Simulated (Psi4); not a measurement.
**CHFGaN (SMILES N#[C][GaH][F]) at r2SCAN/cc-pVDZ**

What is the vertical ionisation energy of CHFGaN at r2SCAN/cc-pVDZ? 

The calculation is run with Psi4 1.11.

2 further runs of the same task are left out: 2 set aside as unsound or not needed.

## 1. The structure to begin with

CHFGaN: 5 atoms, total charge 0, spin state singlet. As SMILES, `N#[C][GaH][F]`. The coordinates come from a PBE0-D4/def2-TZVP relaxation.

Bond lengths: N1–C2 1.152 Å, C2–Ga3 1.931 Å, Ga3–F4 1.741 Å, Ga3–H5 1.539 Å. Angles: N1–C2–Ga3 177.5°, C2–Ga3–F4 112.3°, C2–Ga3–H5 127.5°, F4–Ga3–H5 120.2°.

## 2. A single-point energy at r2SCAN/cc-pVDZ

chfgan.json reads:

```json
{
 "schema_name": "qcschema_input",
 "schema_version": 1,
 "molecule": {
  "schema_name": "qcschema_molecule",
  "schema_version": 2,
  "symbols": ["N", "C", "Ga", "F", "H"],
  "geometry": [2.29412752, -3.13165413, 2.39239327, 1.21131445, -1.63404618, 1.24022726, -0.49076187, 0.98076786, -0.65290038, -3.25921065, -0.10110035, -2.06471476, 0.33863892, 3.74675999, -0.99324005],
  "molecular_charge": 0,
  "molecular_multiplicity": 1,
  "fix_symmetry": "c1"
 },
 "driver": "energy",
 "model": {
  "method": "r2scan",
  "basis": "cc-pVDZ"
 },
 "keywords": {
  "puream": true,
  "e_convergence": 1e-09,
  "d_convergence": 1e-08,
  "scf_type": "pk",
  "dft_radial_points": 99,
  "dft_spherical_points": 590,
  "scf_properties": ["DIPOLE", "LOWDIN_CHARGES", "MAYER_INDICES"]
 }
}
```

Started as:

```bash
$ psi4 --qcschema chfgan.json -n 1 --memory 2200MB
```

stdout:

```text
[...]
  Running in c1 symmetry.
[...]
  Nuclear repulsion =  224.030503629408230
[...]
  Multiplicity = 1
[...]
  Nalpha       = 27
  Nbeta        = 27
[...]
    Number of basis functions: 74
[...]
   @RKS iter   1: -2117.37862222290323   -3.28136e+00   1.48105e-02 DIIS/ADIIS
[...]
   @RKS iter  12: -2118.04416699226476   -2.27374e-12   5.76008e-09 DIIS
[...]
    Orbital Energies [Eh]
    ---------------------
    Doubly Occupied:
       1A   -372.104346     2A    -45.850090     3A    -40.576116
       4A    -40.572038     5A    -40.571631     6A    -24.482370
       7A    -14.194668     8A    -10.085351     9A     -5.533788
      10A     -3.804168    11A     -3.794399    12A     -3.792033
      13A     -1.114751    14A     -0.885457    15A     -0.842076
      16A     -0.838841    17A     -0.836710    18A     -0.834669
      19A     -0.828973    20A     -0.518250    21A     -0.417428
      22A     -0.379307    23A     -0.363582    24A     -0.349366
      25A     -0.335793    26A     -0.330142    27A     -0.320671
[...]
  @RKS Final Energy: -2118.04416699226476
   => Energetics <=
    Nuclear Repulsion Energy =            224.0305036294082299
    One-Electron Energy =               -3393.6815622023436845
    Two-Electron Energy =                1149.6701190481678623
    DFT Exchange-Correlation Energy =     -98.0632274674969153
    Empirical Dispersion Energy =           0.0000000000000000
    VV10 Nonlocal Energy =                  0.0000000000000000
    Total Energy =                      -2118.0441669922647634
[...]
 Multipole Moments:
 ------------------------------------------------------------------------------------
     Multipole            Electronic (a.u.)      Nuclear  (a.u.)        Total (a.u.)
 ------------------------------------------------------------------------------------
 L = 1.  Multiply by 2.5417464519 to convert [e a0] to [Debye]
 Dipole X            :         -1.9552382            2.0203330            0.0650949
 Dipole Y            :          2.4735357           -1.3013557            1.1721801
 Dipole Z            :         -2.0086782            1.6835789           -0.3250994
 Magnitude           :                                                    1.2181679
[...]
```

The result, in JSON:

```text
{
 "driver": "energy",
 "model": {
  "method": "r2scan",
  "basis": "cc-pVDZ"
 },
 "success": true,
 "return_result": -2118.0441669922648,
 "properties": {
  "calcinfo_nbasis": 74,
  "calcinfo_nmo": 74,
  "calcinfo_nalpha": 27,
  "calcinfo_nbeta": 27,
  "calcinfo_natom": 5,
  "nuclear_repulsion_energy": 224.03050362940823,
  "return_energy": -2118.0441669922648,
  "scf_one_electron_energy": -3393.6815622023437,
  "scf_two_electron_energy": 1149.6701190481679,
  "scf_xc_energy": -98.06322746749692,
  "scf_dipole_moment": [0.06509487905546285, 1.1721800743382378, -0.32509935294642833],
  "scf_total_energy": -2118.0441669922648,
  "scf_iterations": 12
 }
}
```

Run time: 27 s. Hardware: 1 thread of AMD EPYC 7B13 (Zen 3), shared host; peak memory 1.7 GiB.

## 3. The doublet cation: energy and forces at U-r2SCAN/cc-pVDZ

calc.inp reads:

```
memory 2200 MB

molecule system {
  1 2
  N      1.214000    -1.657200     1.266000
  C      0.641000    -0.864700     0.656300
  Ga    -0.259700     0.519000    -0.345500
  F     -1.724700    -0.053500    -1.092600
  H      0.179200     1.982700    -0.525600
  units angstrom
  symmetry c1
  no_reorient
  no_com
}

set basis cc-pVDZ
set reference uks
set puream true
set e_convergence 1e-09
set d_convergence 1e-08
set scf_type pk
set dft_radial_points 99
set dft_spherical_points 590
set maxiter 100

result, w = gradient("r2scan", return_wfn=True)
oeprop(w, "WIBERG_LOWDIN_INDICES", "DIPOLE", "MAYER_INDICES", title="R2SCAN")
```

Started as:

```bash
$ psi4 calc.inp calc.out -n 1
```

calc.out:

```text
[...]
  Running in c1 symmetry.
[...]
  Nuclear repulsion =  224.030503645129642
[...]
  Multiplicity = 2
[...]
  Nalpha       = 27
  Nbeta        = 26
[...]
    Number of basis functions: 74
[...]
   @UKS iter   1: -2116.71696372841006   -2.61971e+00   1.74482e-02 DIIS/ADIIS
[...]
   @UKS iter  22: -2117.60474216228386    9.09495e-13   4.05761e-09 DIIS
[...]
   @S^2 Observed:                7.611687024E-01
[...]
    Orbital Energies [Eh]
    ---------------------
    Alpha Occupied:
       1A   -372.370824     2A    -46.115909     3A    -40.841155
       4A    -40.838403     5A    -40.837899     6A    -24.760393
       7A    -14.494807     8A    -10.370990     9A     -5.798326
      10A     -4.066205    11A     -4.059384    12A     -4.058405
      13A     -1.384164    14A     -1.165021    15A     -1.105576
      16A     -1.101440    17A     -1.100641    18A     -1.099738
      19A     -1.093224    20A     -0.781921    21A     -0.685653
      22A     -0.642866    23A     -0.638011    24A     -0.617158
      25A     -0.606967    26A     -0.597359    27A     -0.593235
    Alpha Virtual:
[...]
  @UKS Final Energy: -2117.60474216228386
   => Energetics <=
    Nuclear Repulsion Energy =            224.0305036451296417
    One-Electron Energy =               -3379.3353368685234273
    Two-Electron Energy =                1135.3656511181152382
    DFT Exchange-Correlation Energy =     -97.6655600570053224
    Empirical Dispersion Energy =           0.0000000000000000
    VV10 Nonlocal Energy =                  0.0000000000000000
    Total Energy =                      -2117.6047421622838556
[...]
  -Total Gradient:
     Atom            X                  Y                   Z
    ------   -----------------  -----------------  -----------------
       1       -0.019153201903     0.031536133337    -0.021957700181
       2        0.010852025903    -0.028356221178     0.015717119475
       3        0.006762067803     0.006085358565     0.002372504096
       4        0.007001698328     0.001103110592     0.004080685816
       5       -0.005482613060    -0.010754202357    -0.000104692457
[...]
 Multipole Moments:
 ------------------------------------------------------------------------------------
     Multipole            Electronic (a.u.)      Nuclear  (a.u.)        Total (a.u.)
 ------------------------------------------------------------------------------------
 L = 1.  Multiply by 2.5417464519 to convert [e a0] to [Debye]
 Dipole X            :         21.2781327          -20.8810957            0.3970369
 Dipole Y            :         -0.5802061            1.5148045            0.9345983
 Dipole Z            :         15.5501859          -15.6274681           -0.0772823
 Magnitude           :                                                    1.0183737
[...]
```

Run time: 92 s. Hardware: 1 thread of AMD EPYC 7B13 (Zen 3), shared host; peak memory 1.7 GiB.

## 4. What came out

At r2SCAN/cc-pVDZ:

| quantity | value |
| --- | --- |
| singlet CHFGaN: total energy | -2118.04417 Eh |
| singlet CHFGaN: dipole moment | 3.10 D |
| singlet CHFGaN: HOMO energy | -8.73 eV |
| singlet CHFGaN: LUMO energy | -3.04 eV |
| singlet CHFGaN: HOMO–LUMO gap | 5.69 eV |
| doublet cation: total energy | -2117.60474 Eh |
| doublet cation: HOMO energy (highest over α and β) | -15.88 eV |
| doublet cation: LUMO energy (lowest over α and β) | -15.15 eV |
| doublet cation: ⟨S²⟩ | 0.761 |
| doublet cation: largest force on an atom | 2.208 eV/Å |
| vertical ionisation energy (to the doublet cation) | 11.957 eV |

**Reading.** Removing an electron at fixed nuclei costs 11.96 eV (1154 kJ/mol). −ε(HOMO) before ionisation, 8.73 eV, is 3.23 eV below this ionisation energy.
